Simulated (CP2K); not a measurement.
# PW6B95-D4/cc-pVDZ-DK (scZORA, lebedev grid 302, ngrids 5, radial grid 75) run of GeH4O2 (SMILES [OH][GeH2][OH]), part 2 of 2

CP2K 2026.2. The steps go on from the part before.

### 3 The distorted shape

Input file qs.inp:

```
&GLOBAL
 PROJECT_NAME qs
 RUN_TYPE ENERGY_FORCE
 PRINT_LEVEL MEDIUM
&END GLOBAL

&FORCE_EVAL
 METHOD QUICKSTEP
 &DFT
  BASIS_SET_FILE_NAME ./cc_pvdz_dk.basis
  POTENTIAL_FILE_NAME POTENTIAL
  &QS
   METHOD GAPW
   EPS_DEFAULT 1.0E-10
  &END QS
  &MGRID
   CUTOFF 280
   REL_CUTOFF 40
   NGRIDS 5
  &END MGRID
  &POISSON
   PERIODIC NONE
   POISSON_SOLVER MULTIPOLE
  &END POISSON
  &SCF
   SCF_GUESS ATOMIC
   EPS_SCF 5.0E-07
   MAX_SCF 100
   ADDED_MOS 10
   &DIAGONALIZATION
    ALGORITHM STANDARD
   &END DIAGONALIZATION
   &MIXING
    METHOD DIRECT_P_MIXING
    ALPHA 0.4
   &END MIXING
  &END SCF
  &XC
   &XC_FUNCTIONAL
    &HYB_MGGA_XC_PW6B95
    &END HYB_MGGA_XC_PW6B95
   &END XC_FUNCTIONAL
   &HF
    FRACTION 0.28
    &SCREENING
     EPS_SCHWARZ 1.0E-09
    &END SCREENING
    &MEMORY
     MAX_MEMORY 1050
    &END MEMORY
   &END HF
   &VDW_POTENTIAL
    POTENTIAL_TYPE PAIR_POTENTIAL
    &PAIR_POTENTIAL
     TYPE DFTD4
     REFERENCE_FUNCTIONAL PW6B95
    &END PAIR_POTENTIAL
   &END VDW_POTENTIAL
  &END XC
  &RELATIVISTIC
   METHOD ZORA
   ZORA_TYPE scMP
   TRANSFORMATION ATOM
   POTENTIAL FULL
  &END RELATIVISTIC
  &PRINT
   &MOMENTS
    PERIODIC F
    REFERENCE COM
    MAX_MOMENT 1
   &END MOMENTS
   &MO ON
    ENERGIES T
    OCCUPATION_NUMBERS T
    NDIGITS 6
    &EACH
     QS_SCF 0
    &END EACH
    ADD_LAST NUMERIC
   &END MO
   &HIRSHFELD OFF
   &END HIRSHFELD
  &END PRINT
 &END DFT
 &SUBSYS
  &CELL
   ABC 10.3 9.6 9.9
   PERIODIC NONE
  &END CELL
  &COORD
   O      3.649435     4.238171     4.468500
   Ge     5.164235     5.031171     4.947700
   O      6.488135     3.855271     5.043000
   H      3.505835     4.235471     3.520300
   H      5.504135     6.114671     3.903300
   H      4.968235     5.517271     6.379700
   H      6.794165     3.485329     4.103129
  &END COORD
  &KIND O
   BASIS_SET cc-pVDZ-DK
   POTENTIAL ALL
   LEBEDEV_GRID 302
   RADIAL_GRID 75
  &END KIND
  &KIND Ge
   BASIS_SET cc-pVDZ-DK
   POTENTIAL ALL
   LEBEDEV_GRID 302
   RADIAL_GRID 75
  &END KIND
  &KIND H
   BASIS_SET cc-pVDZ-DK
   POTENTIAL ALL
   LEBEDEV_GRID 302
   RADIAL_GRID 75
  &END KIND
 &END SUBSYS
 &PRINT
  &FORCES ON
  &END FORCES
 &END PRINT
&END FORCE_EVAL
```

Run with:

```
OMP_NUM_THREADS=1 cp2k.psmp -i qs.inp > qs.out 2>&1
```

The program printed:

```text
CP2K| version string:                                       CP2K version 2026.2
 CP2K| Input file name                                                    qs.inp

 GLOBAL| Basis set file name                                  ./cc_pvdz_dk.basis
 GLOBAL| Potential file name                                           POTENTIAL
 GLOBAL| Coordinate file name                                      __STD_INPUT__
 GLOBAL| Method name                                                        CP2K
 GLOBAL| Project name                                                         qs
 GLOBAL| Run type                                                   ENERGY_FORCE
 GLOBAL| FFT library                                                       FFTW3
 GLOBAL| Diagonalization library                                       ScaLAPACK
 GLOBAL| Global print level                                               MEDIUM
 GLOBAL| Total number of message passing processes                             1
 GLOBAL| Number of threads for this process                                    1
 GLOBAL| CPU model name                                                  UNKNOWN

 CELL| Volume [angstrom^3]:                                           978.912000
 CELL| Vector a [angstrom]:      10.300     0.000     0.000   |a| =    10.300000
 CELL| Vector b [angstrom]:       0.000     9.600     0.000   |b| =     9.600000
 CELL| Vector c [angstrom]:       0.000     0.000     9.900   |c| =     9.900000
 CELL| Angle (b,c), alpha [degree]:                                    90.000000
 CELL| Angle (a,c), beta  [degree]:                                    90.000000
 CELL| Angle (a,b), gamma [degree]:                                    90.000000
 CELL| Numerically orthorhombic:                                             YES
 CELL| Periodicity                                                          NONE

 GENERATE|  Preliminary Number of Bonds generated:                             0
 GENERATE|  Achieved consistency in connectivity generation.

 PW_GRID| Information for grid number                                          1
 PW_GRID| Cutoff [a.u.]                                                     30.0
 PW_GRID| spherical cutoff:                                                   NO
 PW_GRID|   Bounds   1              0      49                Points:          50
 PW_GRID|   Bounds   2              0      49                Points:          50
 PW_GRID|   Bounds   3              0      49                Points:          50
 PW_GRID| Volume element (a.u.^3)  0.5285E-01     Volume (a.u.^3)      6606.0257
 PW_GRID| Grid span                                                    HALFSPACE

 DFT| Spin restricted Kohn-Sham (RKS) calculation                            RKS
 DFT| Multiplicity                                                             1
 DFT| Number of spin states                                                    1
 DFT| Charge                                                                   0
 DFT| Self-interaction correction (SIC)                                       NO
 DFT| Cutoffs: density                                              1.000000E-10
 DFT|          gradient                                             1.000000E-10
 DFT|          tau                                                  1.000000E-10
 DFT|          cutoff_smoothing_range                               0.000000E+00
 DFT| XC density smoothing                                                  NONE
 DFT| XC derivatives                                                          PW

 FUNCTIONAL| HYB_MGGA_XC_PW6B95:
 FUNCTIONAL| {scale=1.000, spin-unpolarized}

 vdW POTENTIAL|                                                   Pair Potential
 vdW POTENTIAL|          DFT-D4(Version 4.0)
 vdW POTENTIAL|          see
 vdW POTENTIAL|          E. Caldeweyher et al, PCCP 22: 8499 (2020)
 vdW POTENTIAL|          E. Caldeweyher et al, JCP 150: 154122 (2019)
 vdW POTENTIAL|          E. Caldeweyher et al, JCP 147: 034112 (2017)

 QS| Method:                                                                GAPW
 QS| Density plane wave grid type                        NON-SPHERICAL FULLSPACE
 QS| Number of grid levels:                                                    5
 QS| Density cutoff [a.u.]:                                                140.0
 QS| Multi grid cutoff [a.u.]: 1) grid level                               140.0
 QS|                           2) grid level                                46.7
 QS|                           3) grid level                                15.6
 QS|                           4) grid level                                 5.2
 QS|                           5) grid level                                 1.7
 QS| Grid level progression factor:                                          3.0
 QS| Relative density cutoff [a.u.]:                                        20.0
 QS| Interaction thresholds: eps_pgf_orb:                                1.0E-05
 QS|                         eps_filter_matrix:                          0.0E+00
 QS|                         eps_core_charge:                            1.0E-12
 QS|                         eps_rho_gspace:                             1.0E-10
 QS|                         eps_rho_rspace:                             1.0E-10
 QS|                         eps_gvg_rspace:                             1.0E-05
 QS|                         eps_ppl:                                    1.0E-02
 QS|                         eps_ppnl:                                   1.0E-07
 QS| GAPW|      One center basis from orbital basis primitives
[... 236 lines left out ...]
                  Iteration          Convergence                     Energy [au]
[... 7 lines left out ...]
 Energy components [Hartree]           Total Energy ::          -74.430208189657
                                        Band Energy ::          -40.369642413660
                                     Kinetic Energy ::           74.884400221980
                                   Potential Energy ::         -149.314608411637
[... 1 line left out ...]
                                        Core Energy ::         -103.161765307527
                                          XC Energy ::           -7.815418839657
                                     Coulomb Energy ::           36.546975957527
[... 22 lines left out ...]
                  Iteration          Convergence                     Energy [au]
[... 9 lines left out ...]
 Energy components [Hartree]           Total Energy ::        -2061.679362614709
                                        Band Energy ::        -1185.480183941240
                                     Kinetic Energy ::         2222.516409520620
                                   Potential Energy ::        -4284.195772135328
[... 1 line left out ...]
                                        Core Energy ::        -2886.044362552880
                                          XC Energy ::          -76.725035994585
                                     Coulomb Energy ::          901.090035932756
[... 21 lines left out ...]
                  Iteration          Convergence                     Energy [au]
[... 5 lines left out ...]
 Energy components [Hartree]           Total Energy ::           -0.443688004227
                                        Band Energy ::           -0.225439145566
                                     Kinetic Energy ::            0.430582579361
                                   Potential Energy ::           -0.874270583589
[... 1 line left out ...]
                                        Core Energy ::           -0.496536216224
                                          XC Energy ::           -0.237392577532
                                     Coulomb Energy ::            0.290240789529
[... 19 lines left out ...]
  Step     Update method      Time    Convergence         Total energy    Change
[... 1 line left out ...]
  Decoupling Energy:                                              -0.0000026715
[... 2 lines left out ...]
  Decoupling Energy:                                               0.0001609288
[... 1 line left out ...]
  Decoupling Energy:                                               0.0002023798
[... 1 line left out ...]
  Decoupling Energy:                                               0.0002294292
[... 1 line left out ...]
  Decoupling Energy:                                               0.0002423706
[... 1 line left out ...]
  Decoupling Energy:                                               0.0002486866
[... 1 line left out ...]
  Decoupling Energy:                                               0.0002516674
[... 1 line left out ...]
  Decoupling Energy:                                               0.0002541287
[... 1 line left out ...]
  Decoupling Energy:                                               0.0002540486
[... 1 line left out ...]
  Decoupling Energy:                                               0.0002541239
[... 1 line left out ...]
  Decoupling Energy:                                               0.0002540747
[... 1 line left out ...]
  Decoupling Energy:                                               0.0002540889
[... 1 line left out ...]
  Decoupling Energy:                                               0.0002540802
[... 1 line left out ...]
  Decoupling Energy:                                               0.0002540799
[... 1 line left out ...]
  Decoupling Energy:                                               0.0002540812
[... 2 lines left out ...]
  *** SCF run converged in    15 steps ***

  Electronic density on regular grids:        -32.8071164190       19.1928835810
  Core density on regular grids:               52.0000000000       -0.0000000000
  Hard and soft densities (Lebedev):          -62.1090588705      -42.9161827199
  Total Rho_soft + Rho1_hard - Rho1_soft      -51.9999925696
  Total charge density (r-space):               0.0000074304
  Total Rho_soft + Rho0_soft (g-space):         0.0000073296

  Overlap energy of the core charge distribution:               0.00001334421198
  Self energy of the core charge distribution:               -686.39744513649464
  Core Hamiltonian energy:                                  -1738.33000175123857
  Hartree energy:                                             158.91952029549074
  Exchange-correlation energy:                                -17.29217634022965
  Hartree-Fock Exchange energy:                               -27.01813446183638
  Dispersion energy:                                           -0.00325449395789

  GAPW| Exc from hard and soft atomic rho1:                   -55.90717606164269
  GAPW| local Eh = 1 center integrals:                        116.31990562732300

  Total energy:                                             -2249.70874897837393

 MO| EIGENVALUES AND OCCUPATION NUMBERS
 MO|
 MO|  Index      Eigenvalue [a.u.]        Eigenvalue [eV]             Occupation
 MO|      1            -403.686489          -10984.868004               2.000000
 MO|      2             -51.161012           -1392.161943               2.000000
 MO|      3             -44.819407           -1219.598093               2.000000
[... 32 lines of this table left out ...]
 MO|     36               0.368135              10.017459               0.000000
 MO| Sum:                                                              52.000000
 MO| E(Fermi):           -0.310198 a.u.         -8.440908 eV
 MO| Band gap:            0.334588 a.u.          9.104611 eV

 !-----------------------------------------------------------------------------!
                     Mulliken Population Analysis

 #  Atom  Element  Kind  Atomic population                           Net charge
       1     O        1          8.404265                             -0.404265
       2     Ge       2         31.330014                              0.669986
       3     O        1          8.445770                             -0.445770
       4     H        3          0.840032                              0.159968
       5     H        3          1.117092                             -0.117092
       6     H        3          1.065443                             -0.065443
       7     H        3          0.797386                              0.202614
 # Total charge                             52.000000                  0.000000

 !-----------------------------------------------------------------------------!

 ELECTRIC/MAGNETIC MOMENTS
  Reference Point [Bohr]              9.70790056      8.94621478      9.20996032
  Charges
    Electronic=    -52.00000000    Core=    52.00000000    Total=    -0.00000000
  Dipoles are based on the traditional operator.
  Dipole moment [Debye]
    X=  0.3664185E+00 Y=  0.8216153E+00 Z= -0.2473737E+01  Total=      2.6322398
  Decoupling Energy:                                               0.0002540808

 ENERGY| Total FORCE_EVAL ( QS ) energy [hartree]          -2249.708748978364838

 FORCES| Atomic forces [hartree/bohr]
 FORCES|   Atom     x               y               z               |f|
 FORCES|      1 -9.06900276E-03 -6.54558342E-03  5.76205314E-03   1.25814439E-02
 FORCES|      2  6.77161510E-04  6.22684669E-03 -3.02230602E-03   6.95460287E-03
 FORCES|      3  2.46507412E-02 -3.48989024E-02 -5.09150058E-02   6.64675128E-02
[... 4 lines of this table left out ...]
 FORCES| Sum    -5.41902565E-03 -1.19811792E-02  7.41864490E-03
 FORCES| Total atomic force                                       1.50980392E-02

 MEMORY| Estimated peak process memory [MiB]                                 628

 -------------------------------------------------------------------------------
 ----                             MULTIGRID INFO                            ----
 -------------------------------------------------------------------------------
 count for grid        1:         136269          cutoff [a.u.]          140.00
 count for grid        2:           7152          cutoff [a.u.]           46.67
 count for grid        3:           3777          cutoff [a.u.]           15.56
 count for grid        4:            697          cutoff [a.u.]            5.19
 count for grid        5:             20          cutoff [a.u.]            1.73
 total gridlevel count  :         147915

 -------------------------------------------------------------------------------
 -                                                                             -
 -                                T I M I N G                                  -
 -                                                                             -
 -------------------------------------------------------------------------------
 SUBROUTINE                       CALLS  ASD         SELF TIME        TOTAL TIME
                                MAXIMUM       AVERAGE  MAXIMUM  AVERAGE  MAXIMUM
 CP2K                                 1  1.0    0.015    0.015  222.354  222.354
 qs_forces                            1  2.0    0.000    0.000  222.036  222.036
 rebuild_ks_matrix                   16  6.8    0.000    0.000  218.791  218.791
 qs_ks_build_kohn_sham_matrix        16  7.8    0.003    0.003  218.791  218.791
 hfx_ks_matrix                       16  8.8    0.000    0.000  189.080  189.080
 qs_ks_update_qs_env_forces           1  3.0    0.000    0.000  172.957  172.957
 derivatives_four_center              1  7.0    0.000    0.000  171.037  171.037
 derivatives_four_center_main         1  8.0    0.000    0.000  171.036  171.036
 derivatives_four_center_bin          1  9.0  171.036  171.036  171.036  171.036
 qs_energies                          1  3.0    0.000    0.000   49.070   49.070
 scf_env_do_scf                       1  4.0    0.000    0.000   48.808   48.808
 scf_env_do_scf_inner_loop           15  5.0    0.001    0.001   48.808   48.808
 qs_ks_update_qs_env                 15  6.0    0.000    0.000   45.835   45.835
 integrate_four_center               16  9.8    0.004    0.004   18.042   18.042
 integrate_four_center_main          16 10.8    0.002    0.002   15.989   15.989
 -------------------------------------------------------------------------------

 -------------------------------------------------------------------------------
```

It took 3.7 min on 1 thread of Arm Neoverse V1, shared host; peak memory 0.65 GiB.

### 4 Summary of results

The summary covers parts 1 to 2.

Level: PW6B95-D4/cc-pVDZ-DK (scZORA, lebedev grid 302, ngrids 5, radial grid 75).

| quantity | value |
| --- | --- |
| first shape: total energy | -2249.71550 Eh |
| first shape: dipole moment | 2.59 D |
| first shape: HOMO energy | -8.50 eV |
| first shape: LUMO energy | 0.85 eV |
| first shape: HOMO–LUMO gap | 9.35 eV |
| first shape: dispersion energy | -8.55 kJ/mol |
| distorted shape: total energy | -2249.70875 Eh |
| distorted shape: dipole moment | 2.63 D |
| distorted shape: HOMO energy | -8.44 eV |
| distorted shape: LUMO energy | 0.66 eV |
| distorted shape: HOMO–LUMO gap | 9.10 eV |
| distorted shape: dispersion energy | -8.54 kJ/mol |
| energy change with the O3–H7 bond stretched from 0.959 to 1.055 Å | 0.184 eV |

**Reading.** With the O3–H7 bond stretched from 0.959 to 1.055 Å the energy rises by 0.18 eV (17.7 kJ/mol). The first shape isn't relaxed at this level, so the change isn't measured from a minimum.
